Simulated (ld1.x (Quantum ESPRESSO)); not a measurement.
**Tellurium: generating and testing an RRKJ potential**

Task: generate the file, and judge it by its errors in other configurations, its logarithmic derivatives, its ghosts and its cutoff.

Method: ld1.x (Quantum ESPRESSO) 7.5, PBE, scalar-relativistic.

## Step 1: The design

The settings as typed:

```
element                 : tellurium (Te, Z = 52)
type                    : norm-conserving RRKJ (Kleinman–Bylander form)
frozen core             : [Kr]
valence charge          : 16
reference configuration : 4d10 5s2 5p4
partial waves           : 5s (bound): rc 2.24 bohr; 4d (bound): rc 1.15 bohr; 5p (bound): rc 1.80 bohr
local potential         : the p channel
core correction         : not asked for
```

An earlier all-electron run gives the scale for the radii.

All-electron outer shells of the reference configuration (PBE, scalar-relativistic, ld1.x):

```
shell  level (eV)  outermost node (bohr)  outermost maximum (bohr)
   4s     -164.39                   0.38                      0.70
   4p     -114.41                   0.38                      0.74
   4d      -41.65                   0.36                      0.81
   5s      -15.11                   0.91                      1.80
   5p       -5.95                   1.00                      2.17
```

## Step 2: Generation

Contents of Te.in:

```
 &input
   title='Te', zed=52., rel=1, dft='PBE', iswitch=3,
   config='[Kr] 4d10 5s2 5p4',
   nld=3, rlderiv=2.45, eminld=-5.0, emaxld=5.0, deld=0.02
 /
 &inputp
   pseudotype=2, tm=.false., rho0=0.02, lloc=1,
   nlcc=.false.,
   file_pseudopw='Te.UPF', file_wfcaegen='ae.wfc', file_wfcncgen='nc.wfc', file_beta='beta', file_chi='chi'
 /
3
5S  1  0   2.00   0.00  2.24  2.24  0.0
4D  3  2  10.00   0.00  1.15  1.15  0.0
5P  2  1   4.00   0.00  1.80  1.80  0.0
 &test
   configts(1)='4d10 5s2 5p4'
 /
```

Run with:

```bash
ld1.x < Te.in > Te.out
```

Output in Te.out (without the banner and most projector matrices):

```text
     Program LD1 v.7.5
     --------------------------- All-electron run ----------------------------

     Te
     scalar relativistic calculation

     atomic number is 52.00
     dft =PBE   lsd =0 sic =0 latt =0  beta=0.20 tr2=1.0E-14
     Exchange-correlation= PBE
                           (   1   4   3   4   0   0   0)
     mesh =1245 r(mesh) =  99.36066 a.u. xmin = -7.00 dx = 0.01250
     1 Ry =  13.60569312 eV, c = 137.03599908

     n l     nl                  e(Ry)          e(Ha)          e(eV)
     1 0     1S 1( 2.00)     -2324.7109     -1162.3555    -31629.3034
     2 0     2S 1( 2.00)      -356.4935      -178.2468     -4850.3414
     2 1     2P 1( 6.00)      -320.0125      -160.0062     -4353.9918
     3 0     3S 1( 2.00)       -70.9437       -35.4718      -965.2379
     3 1     3P 1( 6.00)       -59.0864       -29.5432      -803.9118
     4 0     4S 1( 2.00)       -12.0823        -6.0411      -164.3877
     4 1     4P 1( 6.00)        -8.4089        -4.2045      -114.4091
     3 2     3D 1(10.00)       -41.1631       -20.5816      -560.0531
     4 2     4D 1(10.00)        -3.0615        -1.5307       -41.6533
     5 0     5S 1( 2.00)        -1.1104        -0.5552       -15.1083
     5 1     5P 1( 4.00)        -0.4375        -0.2188        -5.9531

     final scf error:  2.9E-15 reached in  25 iterations

     Etot =  -13588.969734 Ry,   -6794.484867 Ha, -184887.352059 eV

     Ekin =   14238.138353 Ry,    7119.069177 Ha,  193719.741078 eV
     Encl =  -32872.472217 Ry,  -16436.236108 Ha, -447252.769178 eV
     Eh   =    5396.402958 Ry,    2698.201479 Ha,   73421.802621 eV
     Exc  =    -351.038829 Ry,    -175.519414 Ha,   -4776.126579 eV

     normalization and overlap integrals

     s(1S/1S) =  1.000000  <r> =   0.0278  <r2> =    0.0010  r(max) =   0.0178
     s(2S/2S) =  1.000000  <r> =   0.1198  <r2> =    0.0169  r(max) =   0.1014
     s(2P/2P) =  1.000000  <r> =   0.1048  <r2> =    0.0134  r(max) =   0.0810
     s(3S/3S) =  1.000000  <r> =   0.3221  <r2> =    0.1186  r(max) =   0.2934
     s(3P/3P) =  1.000000  <r> =   0.3202  <r2> =    0.1189  r(max) =   0.2861
     s(4S/4S) =  1.000000  <r> =   0.7646  <r2> =    0.6608  r(max) =   0.7038
     s(4P/4P) =  1.000000  <r> =   0.8211  <r2> =    0.7688  r(max) =   0.7399
     s(3D/3D) =  1.000000  <r> =   0.2968  <r2> =    0.1043  r(max) =   0.2372
     s(4D/4D) =  1.000000  <r> =   0.9718  <r2> =    1.1108  r(max) =   0.8076
     s(5S/5S) =  1.000000  <r> =   2.0856  <r2> =    4.9430  r(max) =   1.7972
     s(5P/5P) =  1.000000  <r> =   2.6718  <r2> =    8.2888  r(max) =   2.1679

     ------------------------ End of All-electron run ------------------------

     --------------------- Generating NC pseudopotential ---------------------

      Generating local pot.: lloc=1, matching radius rcloc =   1.8000

      Wfc   5S  rcut= 2.223  Estimated cut-off energy=        9.77 Ry
      Using 4 Bessel functions for this wfc, rho(0) = 0.020
      This function has    0 nodes for 0 < r <    2.223

      Wfc   4D  rcut= 1.160  Estimated cut-off energy=      174.57 Ry
      This function has    0 nodes for 0 < r <    1.160

     ------------------- End of pseudopotential generation -------------------

     [... the all-electron block is printed once more ...]


     Computing logarithmic derivative in   2.44129
     Computing logarithmic derivative in   2.44129
     Computing the partial wave expansion
     R is outside the sphere for l=    0 j= 0.00
       no projector for channel:   1
     R is outside the sphere for l=    2 j= 0.00

     ---------------------- Testing the pseudopotential ----------------------

     Te
     scalar relativistic calculation

     atomic number is 52.00   valence charge is 16.00
     dft =PBE   lsd =0 sic =0 latt =0  beta=0.20 tr2=1.0E-14
     mesh =1245 r(mesh) =  99.36066 xmin = -7.00 dx = 0.01250

     n l     nl             e AE (Ry)        e PS (Ry)    De AE-PS (Ry)
     3 2     4D   1(10.00)       -3.06146       -3.06146        0.00000
     1 0     5S   1( 2.00)       -1.11044       -1.11044        0.00000
     2 1     5P   1( 4.00)       -0.43754       -0.43754       -0.00000

     eps = 6.3E-15  iter = 34

     Etot =  -13588.969734 Ry,   -6794.484867 Ha, -184887.352059 eV
     Etotps =  -188.561595 Ry,     -94.280797 Ha,   -2565.511195 eV

     Ekin =     127.826183 Ry,      63.913092 Ha,    1739.163825 eV
     Encl =    -319.414712 Ry,    -159.707356 Ha,   -4345.858549 eV
     Ehrt =     159.950004 Ry,      79.975002 Ha,    2176.230665 eV
     Ecxc =     -19.899554 Ry,      -9.949777 Ha,    -270.747227 eV
     Epseu=    -137.023516 Ry,     -68.511758 Ha,   -1864.299909 eV

     ---------------------- End of pseudopotential test ----------------------
```

Run time: 3.8 s. Hardware: 1 thread, shared host. (Generation and the later configuration tests together.)

All-electron and pseudo partial waves u(r) = r·R(r), from the program's wave files:

| r (bohr) | 5p AE | 5p PS |
| --- | --- | --- |
| 0.112 | -0.0321 | 0.0039 |
| 0.224 | 0.1976 | 0.0154 |
| 0.336 | 0.0731 | 0.0339 |
| 0.448 | -0.1480 | 0.0586 |
| 0.560 | -0.2854 | 0.0885 |
| 0.672 | -0.3069 | 0.1227 |
| 0.784 | -0.2402 | 0.1606 |
| 0.896 | -0.1240 | 0.2021 |
| 1.008 | 0.0113 | 0.2478 |
| 1.120 | 0.1461 | 0.2984 |
| 1.232 | 0.2694 | 0.3545 |
| 1.344 | 0.3763 | 0.4153 |
| 1.456 | 0.4649 | 0.4783 |
| 1.568 | 0.5359 | 0.5386 |
| 1.680 | 0.5903 | 0.5905 |
| 1.792 | 0.6303 | 0.6303 |
| 1.904 | 0.6574 | 0.6574 |
| 2.016 | 0.6736 | 0.6736 |
| 2.128 | 0.6804 | 0.6804 |
| 2.240 | 0.6797 | 0.6797 |
| 2.352 | 0.6726 | 0.6726 |
| 2.464 | 0.6606 | 0.6606 |
| 2.576 | 0.6445 | 0.6445 |
| 2.688 | 0.6254 | 0.6254 |
| 2.800 | 0.6040 | 0.6040 |
| 2.912 | 0.5810 | 0.5810 |

## Step 3: Transferability test

Contents of Te.test.in:

```
 &input
   title='Te', zed=52., rel=1, dft='PBE', iswitch=2,
   config='[Kr] 4d10 5s2 5p4'
 /
 &test
   file_pseudo='Te.UPF', nconf=8,
   configts(1)='4d10 5s2 5p4',
   configts(2)='4d10 5s2 5p3',
   configts(3)='4d10 5s2 5p2',
   configts(4)='4d10 5s2 5p1',
   configts(5)='4d10 5s2 5p3.5',
   configts(6)='4d9 5s2 5p4',
   configts(7)='4d10 5s1 5p4',
   configts(8)='4d10 5s2 5p0'
 /
```

Run with:

```bash
ld1.x < Te.test.in > Te.test.out
```

Te.test.out, the pseudopotential blocks, each with the warnings that came before it:

```text
     ---------------------- Testing the pseudopotential ----------------------

     Te
     scalar relativistic calculation

     atomic number is 52.00   valence charge is 16.00
     dft =PBE   lsd =0 sic =0 latt =0  beta=0.20 tr2=1.0E-14
     mesh =1245 r(mesh) =  99.36066 xmin = -7.00 dx = 0.01250

     n l     nl             e AE (Ry)        e PS (Ry)    De AE-PS (Ry)
     3 2     4D   1(10.00)       -3.06146       -3.06146        0.00000
     1 0     5S   1( 2.00)       -1.11044       -1.11044        0.00000
     2 1     5P   1( 4.00)       -0.43754       -0.43754       -0.00000

     eps = 7.6E-15  iter = 23

     Etot =  -13588.969734 Ry,   -6794.484867 Ha, -184887.352059 eV
     Etotps =  -188.561595 Ry,     -94.280797 Ha,   -2565.511190 eV

     Ekin =     127.826184 Ry,      63.913092 Ha,    1739.163832 eV
     Encl =    -319.414712 Ry,    -159.707356 Ha,   -4345.858547 eV
     Ehrt =     159.950004 Ry,      79.975002 Ha,    2176.230663 eV
     Ecxc =     -19.899554 Ry,      -9.949777 Ha,    -270.747227 eV
     Epseu=    -137.023516 Ry,     -68.511758 Ha,   -1864.299911 eV

     ---------------------- End of pseudopotential test ----------------------

     ---------------------- Testing the pseudopotential ----------------------

     Te
     [...]
     n l     nl             e AE (Ry)        e PS (Ry)    De AE-PS (Ry)
     3 2     4D   1(10.00)       -3.72467       -3.70715       -0.01753  !
     1 0     5S   1( 2.00)       -1.72300       -1.71931       -0.00369
     2 1     5P   1( 3.00)       -1.00564       -1.00355       -0.00209

     eps = 7.4E-15  iter = 19

     Etot =  -13588.254684 Ry,   -6794.127342 Ha, -184877.623306 eV
     Etotps =  -187.847176 Ry,     -93.923588 Ha,   -2555.791032 eV
     dEtot_ae =       0.715050 Ry
     dEtot_ps =       0.714418 Ry,   Delta E=       0.000632 Ry

     [...]
     ---------------------- End of pseudopotential test ----------------------

     ---------------------- Testing the pseudopotential ----------------------

     Te
     [...]
     n l     nl             e AE (Ry)        e PS (Ry)    De AE-PS (Ry)
     3 2     4D   1(10.00)       -4.48250       -4.43158       -0.05092  !
     1 0     5S   1( 2.00)       -2.40445       -2.39291       -0.01154  !
     2 1     5P   1( 2.00)       -1.63930       -1.63117       -0.00813  !

     eps = 1.5E-15  iter = 23

     Etot =  -13586.937253 Ry,   -6793.468626 Ha, -184859.698744 eV
     Etotps =  -186.534059 Ry,     -93.267030 Ha,   -2537.925167 eV
     dEtot_ae =       2.032481 Ry
     dEtot_ps =       2.027535 Ry,   Delta E=       0.004946 Ry

     [...]
     ---------------------- End of pseudopotential test ----------------------

     ---------------------- Testing the pseudopotential ----------------------

     Te
     [...]
     n l     nl             e AE (Ry)        e PS (Ry)    De AE-PS (Ry)
     3 2     4D   1(10.00)       -5.31680       -5.20995       -0.10685  !
     1 0     5S   1( 2.00)       -3.13782       -3.11204       -0.02577  !
     2 1     5P   1( 1.00)       -2.32305       -2.30165       -0.02140  !

     eps = 3.4E-15  iter = 18

     Etot =  -13584.960316 Ry,   -6792.480158 Ha, -184832.801151 eV
     Etotps =  -184.570564 Ry,     -92.285282 Ha,   -2511.210449 eV
     dEtot_ae =       4.009418 Ry
     dEtot_ps =       3.991031 Ry,   Delta E=       0.018387 Ry

     [...]
     ---------------------- End of pseudopotential test ----------------------

     ---------------------- Testing the pseudopotential ----------------------

     Te
     [...]
     n l     nl             e AE (Ry)        e PS (Ry)    De AE-PS (Ry)
     3 2     4D   1(10.00)       -3.37963       -3.37250       -0.00713  !
     1 0     5S   1( 2.00)       -1.40661       -1.40518       -0.00143
     2 1     5P   1( 3.50)       -0.71205       -0.71135       -0.00070

     eps = 2.5E-15  iter = 22

     Etot =  -13588.683276 Ry,   -6794.341638 Ha, -184883.454598 eV
     Etotps =  -188.275214 Ry,     -94.137607 Ha,   -2561.614790 eV
     dEtot_ae =       0.286458 Ry
     dEtot_ps =       0.286380 Ry,   Delta E=       0.000078 Ry

     [...]
     ---------------------- End of pseudopotential test ----------------------

     Warning: n=1, l=0 expected 0 nodes, found 1
     ---------------------- Testing the pseudopotential ----------------------

     Te
     [...]
     n l     nl             e AE (Ry)        e PS (Ry)    De AE-PS (Ry)
     3 2     4D   1( 9.00)       -4.20658       -4.03076       -0.17582  !
     1 0     5S   1( 2.00)       -1.88482       -1.85361       -0.03121  !
     2 1     5P   1( 4.00)       -1.11336       -1.07921       -0.03415  !

     eps = 6.4E-15  iter = 17

     Etot =  -13585.349634 Ry,   -6792.674817 Ha, -184838.098092 eV
     Etotps =  -185.006153 Ry,     -92.503077 Ha,   -2517.136948 eV
     dEtot_ae =       3.620100 Ry
     dEtot_ps =       3.555441 Ry,   Delta E=       0.064659 Ry

     [...]
     ---------------------- End of pseudopotential test ----------------------

     ---------------------- Testing the pseudopotential ----------------------

     Te
     [...]
     n l     nl             e AE (Ry)        e PS (Ry)    De AE-PS (Ry)
     3 2     4D   1(10.00)       -3.82493       -3.80758       -0.01735  !
     1 0     5S   1( 1.00)       -1.78038       -1.77658       -0.00379
     2 1     5P   1( 4.00)       -1.05093       -1.04778       -0.00316

     eps = 3.6E-15  iter = 19

     Etot =  -13587.531278 Ry,   -6793.765639 Ha, -184867.780870 eV
     Etotps =  -187.125064 Ry,     -93.562532 Ha,   -2545.966198 eV
     dEtot_ae =       1.438456 Ry
     dEtot_ps =       1.436530 Ry,   Delta E=       0.001925 Ry

     [...]
     ---------------------- End of pseudopotential test ----------------------

     ---------------------- Testing the pseudopotential ----------------------

     Te
     [...]
     n l     nl             e AE (Ry)        e PS (Ry)    De AE-PS (Ry)
     3 2     4D   1(10.00)       -6.21646       -6.02413       -0.19234  !
     1 0     5S   1( 2.00)       -3.91293       -3.86364       -0.04929  !
     2 1     5P   1( 0.00)       -3.04765       -3.00116       -0.04649  !

     eps = 4.4E-15  iter = 25

     Etot =  -13582.278844 Ry,   -6791.139422 Ha, -184796.317860 eV
     Etotps =  -181.921136 Ry,     -90.960568 Ha,   -2475.163146 eV
     dEtot_ae =       6.690890 Ry
     dEtot_ps =       6.640459 Ry,   Delta E=       0.050432 Ry

     [...]
     ---------------------- End of pseudopotential test ----------------------
```

The tests as a table, with energies relative to 4d10 5s2 5p4. A star marks tests that logged a warning.

| valence configuration | charge | ΔE all-electron (eV) | error AE − PS (meV) |
| --- | --- | --- | --- |
| 4d10 5s2 5p3 | +1 | 9.729 | +8.6 |
| 4d10 5s2 5p2 | +2 | 27.653 | +67 |
| 4d10 5s2 5p1 | +3 | 54.551 | +250 |
| 4d10 5s2 5p3.5 | +0.5 | 3.897 | +1.1 |
| 4d9 5s2 5p4 * | +1 | 49.254 | +880 |
| 4d10 5s1 5p4 | +1 | 19.571 | +26 |
| 4d10 5s2 5p0 | +4 | 91.034 | +686 |

## Step 4: Logarithmic derivatives

Taken from the files of the generation run. The phase is arctan(r·u′/u) with u = r·R, unwrapped, with energies in Ry. A pole is an energy at which the radial function vanishes at the test radius. The pseudo phase is shifted by a multiple of π to meet the all-electron one at the reference energy. Levels narrower than the energy grid can be missing from the poles. The last column is the largest difference on the grid between −1 and +1 Ry.

| channel | radius (bohr) | reference (Ry) | poles AE | poles PS | window around the reference with phases within 0.05 rad (Ry) | largest difference near zero (rad) |
| --- | --- | --- | --- | --- | --- | --- |
| s | 2.44 | -1.11 | 0.30 | -0.64, 0.83 | -1.5 to -0.8 | 3.079 |
| p | 2.44 | -0.44 | 1.74 | 1.62 | below 3.1 | 0.008 |
| d | 2.44 | -3.06 | -3.01, 4.25 | -3.01 | below -0.3 | 0.498 |

Phases (rad) along the scan:

| E (Ry) | s AE | s PS | d AE | d PS |
| --- | --- | --- | --- | --- |
| -5.00 | 1.347 | 1.345 | 1.379 | 1.380 |
| -4.48 | 1.326 | 1.322 | 1.365 | 1.366 |
| -3.96 | 1.298 | 1.292 | 1.343 | 1.345 |
| -3.44 | 1.257 | 1.248 | 1.287 | 1.290 |
| -2.92 | 1.190 | 1.177 | -1.681 | -1.679 |
| -2.40 | 1.062 | 1.037 | -1.792 | -1.787 |
| -1.88 | 0.713 | 0.664 | -1.833 | -1.825 |
| -1.36 | -0.439 | -0.461 | -1.877 | -1.864 |
| -0.84 | -1.223 | -1.250 | -1.936 | -1.913 |
| -0.32 | -1.452 | -4.480 | -2.029 | -1.983 |
| 0.20 | -1.556 | -4.631 | -2.201 | -2.095 |
| 0.72 | -1.622 | -4.701 | -2.600 | -2.305 |
| 1.24 | -1.674 | -4.749 | -3.467 | -2.757 |
| 1.76 | -1.724 | -4.787 | -4.139 | -3.532 |
| 2.28 | -1.780 | -4.821 | -4.414 | -4.089 |
| 2.80 | -1.852 | -4.855 | -4.546 | -4.346 |
| 3.32 | -1.965 | -4.892 | -4.624 | -4.479 |
| 3.84 | -2.182 | -4.938 | -4.678 | -4.558 |
| 4.36 | -2.707 | -4.999 | -4.721 | -4.612 |
| 4.88 | -3.638 | -5.089 | -4.757 | -4.651 |

## Step 5: Cutoff and ghost test in a Bessel basis

A separate test, outside the generator: the pseudo-atom's Hamiltonian at the reference potential is diagonalised in spherical Bessel functions j_l(qr) that vanish at 20 bohr, with q² up to the cutoff.

All-electron valence levels (Ry): 5s -1.1104, 4d -3.0615, 5p -0.4375. The lowest levels of each channel (Ry) by cutoff; the last column sums, over occupied levels, occupation times the distance from the level at 400 Ry. A positive value at high cutoff is not a bound level.

| cutoff (Ry) | s #1 | d #1 | p #1 | f #1 | Σ f·Δε (mRy) |
| --- | --- | --- | --- | --- | --- |
| 8 | -1.0824 | 0.0381 | -0.4248 | 0.1128 | 31103.7 |
| 18 | -1.0943 | -0.0743 | -0.4335 | 0.1128 | 29920.5 |
| 40 | -1.1104 | -2.2374 | -0.4371 | 0.1128 | 8242.9 |
| 60 | -1.1104 | -2.9443 | -0.4374 | 0.1128 | 1172.7 |
| 100 | -1.1105 | -3.0612 | -0.4375 | 0.1128 | 3.9 |
| 110 | -1.1105 | -3.0614 | -0.4375 | 0.1128 | 1.8 |
| 140 | -1.1105 | -3.0615 | -0.4375 | 0.1128 | 0.8 |
| 180 | -1.1105 | -3.0615 | -0.4375 | 0.1128 | 0.6 |
| 400 | -1.1105 | -3.0616 | -0.4375 | 0.1128 | 0.0 |

The sum stays within 10 mRy from 100 Ry and within 1 mRy from 140 Ry. The sum leaves out empty levels, which can need more. Ghost test: no level below the all-electron spectrum of its channel (s, d, p, f tested).

## Step 6: Outcome

| quantity | value |
| --- | --- |
| cutoffs for 10 and 1 mRy, occupied levels | 100 Ry and 140 Ry |
| bound ghosts | none below the valence levels; a pole at negative energy in s is suspect |
| largest test error (AE − PS) | +880 meV, for 4d9 5s2 5p4 (this test logged a warning) |
| largest phase difference near zero energy, channels read | 3.079 rad |

What this shows: The worst unpolarised test, 4d9 5s2 5p4, is off by 880 meV on 49.3 eV; by total energies transferability rates as poor. That test lies far up in energy; among those under 40 eV, nearer to bonding, the largest error is 67 meV. By its cutoff, 100 Ry for the looser tolerance, it is hard. The slowest occupied level is 4d: taken alone it needs 100 Ry to come within 1 mRy, against 35 Ry for 5s. The ghost test, which looks below the valence levels, finds nothing, but the pseudo curve has an extra pole at negative energy (s at -0.64 Ry): a spurious bound state among the atom's levels is likely, and the file can't be cleared. Near zero energy the largest phase difference among the channels read is 3.08 rad, in the s channel. A step near π is an extra or missing state, not a misfit of shape. The pseudo curves have a pole with no partner nearby in the atom's: s at -0.64 Ry. All of this concerns the isolated atom, not yet a solid.
